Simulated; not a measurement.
# Sc: from a guess to a relaxed structure, part 2 of 2

Where does this trial cell of Sc go when cell and atoms are let free?

DFT PBE, scalar-relativistic, plane waves, PAW.

## Step 4: Final relaxation

The end of the coarse run is the new start.

input.yaml

```yaml
crystal:
  lattice:
    - [2.8916000956, 0.0, 0.0]
    - [0.0, 2.8989264793, 0.0]
    - [0.0, 0.0, 23.8]
  atoms:
    - { symbol: Sc, position: [0.0, 0.5, 0.2941176471] }
  periodic: [true, true, false]
basis:
  ecutwfc: 420
kpoints:
  mp_grid: { grid: [20, 20, 1] }
hamiltonian:
  xc: pbe
scf:
  occupations: { method: gaussian, width: 0.1 }
output:
  forces: true
  stress: true
  eigenvalues: true
  write_density: true
  write_potential: true
  elf: true
  volumetric_format: npy
relax:
  adjacent_minimum: "off"
  f_tol: 0.01
  max_steps: 80
  cell: { stress_2d_tol: 0.02 }
```

Started as:

```console
dft run input.yaml --threads 1 --pin off --max-ram 2048MiB --backend cpu --events-out ev --progress --plain --runs-dir out
```

Log (excerpt; [...] marks lines left out):

```text
Warning: RAYON_NUM_THREADS=1 ignored (pool sized by the plan → 1); use --threads N
[...]
Pseudopotentials: kind: paw
Pseudopotential: Sc, paw, valence charge 11, recommended cutoff 420 eV (normal), Sc.paw
Functional definition: PBE
[...]
Crystal: 1 atoms, lattice volume = 199.504 Å³
Basis set: ecut = 420 eV, 3891 PW (Γ), exchange–correlation on 40×40×320 points (8 copies of the dense FFT grid, shifted against one another)
Bands: 10, of which v1, the nominal top of the filled ones, is band 6 counted from 1 (5 counted from 0)
Symmetry: 8 space group operations
Space group: Pmmm (ITA 47), of the structure as read, at distance tolerance 5.8e-5 Å
k-points: 121 of 400
[...]
SCF iter   1: F=—  HF=-2134.036854 eV  |F-HF|=—  |Δ(HF+E_count)|=         —  Δρ=1.45e-3  dr2=1.63e-2  ethr=1.77e-3  ⟨swp⟩=6.5  Hψ=8899  notcnv=0
[...]
Free energy (F): -2134.038810 eV
[...]
E sigma→0 (E₀):  -2134.027659 eV
Entropy (-TS):   -0.022304 eV (-22.304 meV/atom)
Fermi energy:    -3.623188 eV
[...]
--- Forces (eV/Å), atoms counted from 1 ---
  atom   1  Sc    -0.00000000     0.00000000     0.00000000
[...]
--- 2D stress c σ (N/m, compression-positive) ---
        0.008328       0.000000       0.000000
        0.000000       0.005066       0.000000
        0.000000       0.000000       0.000000
  P = ½ c Tr σ = 0.0067 N/m
--- Band table (eV; the first three rows and the last of 121) ---
  k-point 0: bands = ["-53.5501", "-32.3834", "-31.7860", "-31.7858", "-7.2393", "-3.9747", "-3.6301", "-3.4844", "-0.8460", "-0.8454"]
[...]
--- Relaxed structure (3 steps of the walk, 3 accepted, 1 SCFs on fresh bases) ---
  F+E_penalty+E_count = -2134.03881047 eV   max|allowed force component| = 0.000e0 eV/Å   (the final SCF, on the basis selected at the relaxed cell)
  cell:  # Å, volume = 203.4089 Å³
    - [2.9233412618924968, 0.0, 0.0]
    - [0.0, 2.9235703851279617, 0.0]
    - [0.0, 0.0, 23.8]
  atoms:
    - { symbol: Sc, position: [0.0, 0.5, 0.2941176471] }
```

Run time: 74 s. Hardware: 1 thread of Arm Neoverse V2, shared host; peak memory 0.58 GiB.

Step by step:

```csv
step,energy from step 1 (eV/cell),largest force component (eV/Å),area (Å²)
1,0.0000,0.0000,8.383
2,-0.0016,0.0000,8.460
3,-0.0022,0.0000,8.547
4,-0.0023,0.0000,8.547
```

Step 1 is the start. The plane-wave basis is chosen anew at step 4, where the geometry repeats and the energy can jump.

```csv
,before,after
a (Å),2.892,2.923
b (Å),2.899,2.924
γ (°),90.0,90.0
area (Å²/atom),8.38,8.55
thickness between outermost nuclei (Å),0.00,0.00
shortest distance (Å),2.892,2.923
layer group,p4/mmm (No. 61),p4/mmm (No. 61)
```

Density in a lattice plane of the grid's cell (edges 2.92 and 23.80 Å, at 0.500 of the third edge), which holds Sc.

Ten even steps from '0' (0.00 e/Å³) to '9' (7.31 e/Å³):
```
000000
000000
000000
000000
000000
000000
000000
000000
000000
000000
000000
000000
000000
950005
000000
000000
000000
000000
000000
000000
```
Columns run along the first of these edges and rows up along the second, over one cell in 6 and 20 even steps from the bottom left corner. Atoms in the plane (fractional): Sc at (0.00, 0.29).

ELF in the same plane.

Ten even steps from '0' (0.00) to '9' (0.69):
```
000000
000000
000000
000000
000000
000000
000000
000000
000000
000000
000000
001110
002520
293239
201510
001210
000000
000000
000000
000000
```
Columns run along the first of these edges and rows up along the second, over one cell in 6 and 20 even steps from the bottom left corner. Atoms in the plane (fractional): Sc at (0.00, 0.29).

Both are smooth fields of the valence electrons: close to the nuclei they are not physical.

Maxima of ELF outside the ion cores: 0.82 between the atoms, 2.2 Å from Sc.

## Step 5: Summary of results

What follows sums up all 2 parts. Changes of volume or cell count from the first structure of part 1.

| quantity | value |
| --- | --- |
| symmetry at the end (tolerance 0.05 Å) | layer group p4/mmm (No. 61) |
| relaxed cell | a = 2.923 Å, b = 2.924 Å, γ = 90.0° |
| area | 8.55 Å²/atom |
| thickness between outermost nuclei | 0.00 Å |
| energy over the standard state | +1.78 eV/atom |
| gap on the mesh | none (metal) |

What this shows: The symmetry goes from layer group pmmm (No. 37) to layer group p4/mmm (No. 61), and the area per atom shrinks by 3.5 % from the first guess. It lies above the element's standard state, so it is metastable at best. No finished test with a distortion of lower symmetry is shown, so the end may be a saddle point. The last relaxation has no spin, and with this many d or unpaired electrons a magnetic state may lie lower.
